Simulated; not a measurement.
# HfAl5N6: what a guessed cell relaxes into, part 4 of 4

The task: take a trial cell of HfAl5N6 to zero force and stress.

DFT PBE, scalar-relativistic, plane waves, PAW. Earlier steps stand in the parts before.

## Step 5: The same system, input altered

The input, input.yaml:

```yaml
crystal:
  lattice:
    - [2.9790988608, 0.0, 0.0]
    - [0.0, 2.9790988608, 0.0]
    - [0.0, 0.0, 12.5085045109]
  atoms:
    - { symbol: Hf, position: [0.0, 0.0, 0.0] }
    - { symbol: Al, position: [0.5, 0.5, 0.1814624665] }
    - { symbol: Al, position: [0.0, 0.0, 0.341434092] }
    - { symbol: Al, position: [0.5, 0.5, 0.5] }
    - { symbol: Al, position: [0.0, 0.0, 0.658565908] }
    - { symbol: Al, position: [0.5, 0.5, 0.8185375335] }
    - { symbol: "N", position: [0.0, 0.0, 0.1830345873] }
    - { symbol: "N", position: [0.5, 0.5, 0.3410141479] }
    - { symbol: "N", position: [0.0, 0.0, 0.5] }
    - { symbol: "N", position: [0.5, 0.5, 0.6589858521] }
    - { symbol: "N", position: [0.0, 0.0, 0.8169654127] }
    - { symbol: "N", position: [0.5, 0.5, 0.0] }
basis:
  ecutwfc: 420
kpoints:
  mp_grid: { grid: [12, 12, 4] }
hamiltonian:
  xc: pbe
  hubbard: { sites: [{ species: "N", l: f, u_eff: 4.0 }] }
scf:
  occupations: { method: gaussian, width: 0.1 }
  max_iter: 60
output:
  forces: true
  eigenvalues: true
  stress: true
```

On the command line:

```bash
$ dft run input.yaml --threads 1 --pin off --max-ram 2560MiB --backend cpu --events-out ev --progress --plain --runs-dir out
```

Standard output:

```text
Error: inconsistent input (hamiltonian.hubbard.sites[].l, hamiltonian.hubbard.sites[].shell): the file of N doesn't list 4f, and it can't be added: PBE doesn't bind the shell 4f of the free atom, whose level lies at +1.14 eV. Type an atom or ion with it (hamiltonian.pseudopotentials.projection_atoms), take another file or name another shell
```

It took 0.52 s on 1 thread of Intel Xeon at 2.50GHz (Skylake/Cascade Lake), shared host; peak memory 0.09 GiB.

## Step 6: What went wrong

The program refused the input before any cycle. It says: «inconsistent input (hamiltonian.hubbard.sites[].l, hamiltonian.hubbard.sites[].shell): the file of N doesn't list 4f, and it can't be added: PBE doesn't bind the shell 4f of the free atom, whose level lies at +1.14 eV ...»

In the input, hamiltonian.hubbard.sites is [{species: N, l: f, u_eff: 4.0}]. U was placed on a shell that is absent, full or empty, where it has nothing to correct.

The cure: delete hamiltonian.hubbard.sites.

## Step 7: Results

The summary covers parts 1 to 4. Changes of volume or cell count from the first structure of part 1.

| quantity | value |
| --- | --- |
| symmetry at the end (tolerance 0.05 Å) | space group P4/mmm (No. 123) |
| conventional cell | a = 2.979 Å, b = 2.979 Å, c = 12.509 Å, α = 90.00°, β = 90.00°, γ = 90.00° |
| volume | 9.25 Å³/atom |
| energy over the elements (uncorrected; H, N, O, F and Cl as molecules) | -1.12 eV/atom |
| gap on the mesh | none (metal) |

What this shows: The space group P4/mmm (No. 123) is kept, and the volume per atom shrinks by 30.4 % from the first guess. It lies below the elements, which doesn't yet make it stable: competing phases were not computed in this session. No finished test with a distortion of lower symmetry is shown, so the end may be a saddle point. The runs treat Hf without spin-orbit coupling. The final runs have no spin polarisation, so a magnetic state may lie lower.
